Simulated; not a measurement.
## CHF₂GeN, SMILES N#[C][GeH]([F])[F]: energies of removing a hydrogen, step by step

Computed with an electronic-structure code, Python API.

Contents of `chf2gen.xyz`:
```text
6

N     1.96970   -1.34410    0.95620
C     1.02550   -0.69910    0.51960
Ge   -0.46360    0.29220   -0.18740
F    -1.58570   -0.80710   -0.76400
F     0.12590    1.29650   -1.51390
H    -1.02970    1.19750    0.94330
```

Typed at the interpreter:
```pycon
>>> import dft as az
>>> def energy_of(molecule, charge=0, unpaired=0):
...     calc = molecule.calculation().basis(gaussian='def2-SVPD').functional('r2scan0')
...     if charge:
...         calc = calc.charge(charge)
...     if unpaired:
...         calc = calc.spin('collinear', total=unpaired)
...     report = calc.run(threads=1).report
...     if report['published_state_doubts']:
...         print('  doubts:', report['published_state_doubts'])
...     return report['free_energy_ev']
...
>>> def without(molecule, index):
...     rest = az.Crystal.molecule()
...     for i, site in enumerate(molecule.cartesian_sites):
...         if i != index:
...             rest = rest.atom(site.symbol, site.position_ang)
...     return rest
...
>>> chf2gen = az.Crystal.molecule_from_extxyz('chf2gen.xyz')
>>> whole = energy_of(chf2gen, 0)
>>> hydrogen = energy_of(az.Crystal.molecule().atom('H', (0, 0, 0)), 0, 1)
>>> print(f'E(molecule) = {whole:.5f} eV, E(H) = {hydrogen:.5f} eV')
E(molecule) = -64477.48821 eV, E(H) = -13.58464 eV
>>> for index in [5]:
...     radical = energy_of(without(chf2gen, index), 0, 1)
...     print(f'H{index}: homolysis {(radical + hydrogen - whole):.3f} eV')
...
H5: homolysis 3.799 eV
```

Notes:
- Total energies depend on the basis set; only differences at equal settings carry meaning.
- The geometry is a force-field or estimated start, not a minimum of this method, and the basis set is short of its limit. All parts are taken at fixed geometry, without zero-point energy.
- Timing: 22 s on 1 thread of Arm Neoverse V2, with other jobs on the host, peak memory 0.51 GiB.
